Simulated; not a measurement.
# TaSb2: the cost of one run

Method: DFT PBE, scalar-relativistic, plane waves, PAW.

2 further runs of the same task are left out: 1 that didn't finish, 1 set aside as unsound or not needed.

## 1. Starting point

Symmetry: F-43m, No. 216, cubic system. The conventional cell has a = 8.649 Å, b = 8.649 Å, c = 8.649 Å, α = 90.00°, β = 90.00°, γ = 90.00°. Ta (site symmetry -43m) has 12 Sb at 3.55 Å and 4 Ta at 3.75 Å in its first shell of neighbours. Ta (site symmetry -43m) is surrounded by 12 Sb at 3.64 Å and 4 Ta at 3.75 Å. Sb (site symmetry 3m) is surrounded by 3 Sb at 2.65 Å.

Structure file:

```xyz
6
Lattice="0.0000 4.3246 4.3246 4.3246 0.0000 4.3246 4.3246 4.3246 0.0000" Properties=species:S:1:pos:R:3 pbc="T T T"
Ta    2.1623    2.1623    2.1623
Ta    4.3246    4.3246    4.3246
Sb    7.7123    7.7123    7.7123
Sb    7.7123    5.2614    5.2614
Sb    5.2614    7.7123    5.2614
Sb    5.2614    5.2614    7.7123
```

The cell is invented: DyAl2 type (Fd-3m) distorted into a subgroup (F-43m, No. 216). The dimensions are guesses.

## 2. A first look at the guess

input.yaml

```yaml
crystal:
  lattice:
    - [0.0, 4.32456697, 4.32456697]
    - [4.32456697, 0.0, 4.32456697]
    - [4.32456697, 4.32456697, 0.0]
  atoms:
    - { symbol: Ta, position: [0.25, 0.25, 0.25] }
    - { symbol: Ta, position: [0.5, 0.5, 0.5] }
    - { symbol: Sb, position: [0.89168809, 0.89168809, 0.89168809] }
    - { symbol: Sb, position: [0.32493572, 0.89168809, 0.89168809] }
    - { symbol: Sb, position: [0.89168809, 0.32493572, 0.89168809] }
    - { symbol: Sb, position: [0.89168809, 0.89168809, 0.32493572] }
basis:
  ecutwfc: 420
kpoints:
  mp_grid: { grid: [4, 4, 4] }
hamiltonian:
  xc: pbe
scf:
  occupations: { method: gaussian, width: 0.1 }
  lower_state_search: "off"
output:
  forces: true
  stress: true
  eigenvalues: true
```

Run with:

```bash
> dft run input.yaml --threads 1 --pin off --max-ram 2560MiB --backend cpu --events-out ev --progress --plain --runs-dir out
```

Q: Estimate wall time and peak memory on 1 thread of Intel Xeon at 2.50GHz (Skylake/Cascade Lake), shared host.

About 9.1 s, with a peak of 0.42 GiB.
